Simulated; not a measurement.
# CH6NSSb: single point in a Gaussian basis from a Python script

A script is to give a single point in a Gaussian basis; the system is CH6NSSb. SMILES: [NH2][SbH][CH2]S.

All numbers are computed with an electronic-structure code through its Python package. Level of theory: BLYP+D4/def2-SVP.

## Step 1: The system

Bond lengths: N1–Sb2 2.044 Å, Sb2–C3 2.151 Å, C3–S4 1.913 Å, N1–H5 1.106 Å, N1–H6 1.065 Å, Sb2–H7 1.754 Å, C3–H8 1.053 Å, C3–H9 1.159 Å, S4–H10 1.389 Å. Angles: N1–Sb2–C3 89.5°, N1–Sb2–H7 92.8°, C3–Sb2–H7 91.5°, Sb2–N1–H5 106.8°, Sb2–N1–H6 108.7°, H5–N1–H6 101.9°, Sb2–C3–S4 108.3°, Sb2–C3–H8 110.9°, Sb2–C3–H9 109.7°, S4–C3–H8 108.2°, S4–C3–H9 106.8°, H8–C3–H9 112.7°, C3–S4–H10 91.5°.

The script holds or builds the structure itself.

## Step 2: The script

File ch6nssb_energy.py:

```python
"""Electronic structure of the CH6NSSb molecule."""

from pathlib import Path
import warnings

import dft
from ase import Atoms

BASIS = "def2-SVP"
XC = "blyp"
DISPERSION = "d4"


def main() -> None:
    warnings.simplefilter("ignore", dft.DeckWarning)

    atoms = Atoms(["N", "Sb", "C", "S", "H", "H", "H", "H", "H", "H"], positions=[
        (-1.7765, 0.8165, -0.4691),
        (0.2566, 0.9937, -0.5897),
        (0.4642, -0.8284, 0.534),
        (2.2842, -1.4046, 0.4118),
        (-2.2044, 1.571, -1.1554),
        (-2.0958, 1.1769, 0.481),
        (0.3275, 0.12, -2.1095),
        (-0.1484, -1.587, 0.1368),
        (0.2519, -0.6234, 1.6546),
        (2.7237, -0.2859, 1.1085),
    ])
    ch6nssb = dft.Crystal.molecule_from_ase(atoms)

    job = (
        ch6nssb.calculation()
        .basis(gaussian=BASIS)
        .functional(XC, dispersion=DISPERSION)
        .orbitals()
    )
    outcome = job.run(runs_dir="runs")
    summary = outcome.report

    print("reference energy %16.6f eV" % summary["reference_energy_ev"])
    print("total energy     %16.6f eV" % summary["free_energy_ev"])
    print("occupied orbitals outside the frozen core (up, down):", summary["n_occupied"], " frozen:", summary["n_frozen"], " virtual:", summary["n_virtual"])

    lines = Path(summary["orbitals_path"]).read_text().splitlines()
    field_of = lambda key: [line.split("=")[1].strip() for line in lines if line.startswith(key)]
    orbitals = [(27.211386 * float(e), s, float(n)) for e, s, n in zip(field_of("Ene="), field_of("Spin="), field_of("Occup="))]
    homo = max(e for e, _, n in orbitals if n > 0.5)
    lumo = min(e for e, _, n in orbitals if n < 0.5)
    print(f"HOMO {homo:.3f} eV, LUMO {lumo:.3f} eV, gap {lumo - homo:.3f} eV")


if __name__ == "__main__":
    main()
```

## Step 3: The input behind the calls

The engine receives this input:

```yaml
crystal:
  periodic: [false, false, false]
  atoms:
    - { symbol: "N", position_ang: [-1.7765, 0.8165, -0.4691] }
    - { symbol: Sb, position_ang: [0.2566, 0.9937, -0.5897] }
    - { symbol: C, position_ang: [0.4642, -0.8284, 0.534] }
    - { symbol: S, position_ang: [2.2842, -1.4046, 0.4118] }
    - { symbol: H, position_ang: [-2.2044, 1.571, -1.1554] }
    - { symbol: H, position_ang: [-2.0958, 1.1769, 0.481] }
    - { symbol: H, position_ang: [0.3275, 0.12, -2.1095] }
    - { symbol: H, position_ang: [-0.1484, -1.587, 0.1368] }
    - { symbol: H, position_ang: [0.2519, -0.6234, 1.6546] }
    - { symbol: H, position_ang: [2.7237, -0.2859, 1.1085] }
basis:
  gaussian:
    orbitals: def2-SVP
hamiltonian:
  xc: blyp
  dispersion: d4
output:
  orbitals: {}
```

## Step 4: Launch

The run is started by

```console
> python ch6nssb_energy.py
```

The log of the run:

```text
reference energy    -19988.438727 eV
total energy        -19988.981923 eV
occupied orbitals outside the frozen core (up, down): [29, 29]  frozen: 0  virtual: [73, 73]
HOMO -4.882 eV, LUMO -1.056 eV, gap 3.826 eV
```

Run time: 3.6 s. Hardware: 1 thread of Arm Neoverse V1, shared host; peak memory 0.21 GiB.

## Step 5: Size and end state of the run

From the engine's report, whether the script printed it or not:

```tsv
item	value
SCF cycles in all	20
orbitals	102
total energy (eV)	-19988.98192
```

## Step 6: What came out

```
    quantity           value
total energy  -19988.9819 eV
```

The run converged in 20 cycles with 102 orbitals. Caveats:
- The geometry is a force-field or estimated start, not a minimum of this method, and the basis set is short of its limit.
- def2 sets replace the cores of elements past krypton by effective core potentials.
- Total less reference energy is the dispersion correction.
- Levels such as HOMO and LUMO are orbital energies: with these approximate functionals they aren't the ionisation energy and electron affinity, and their gap isn't the fundamental gap.
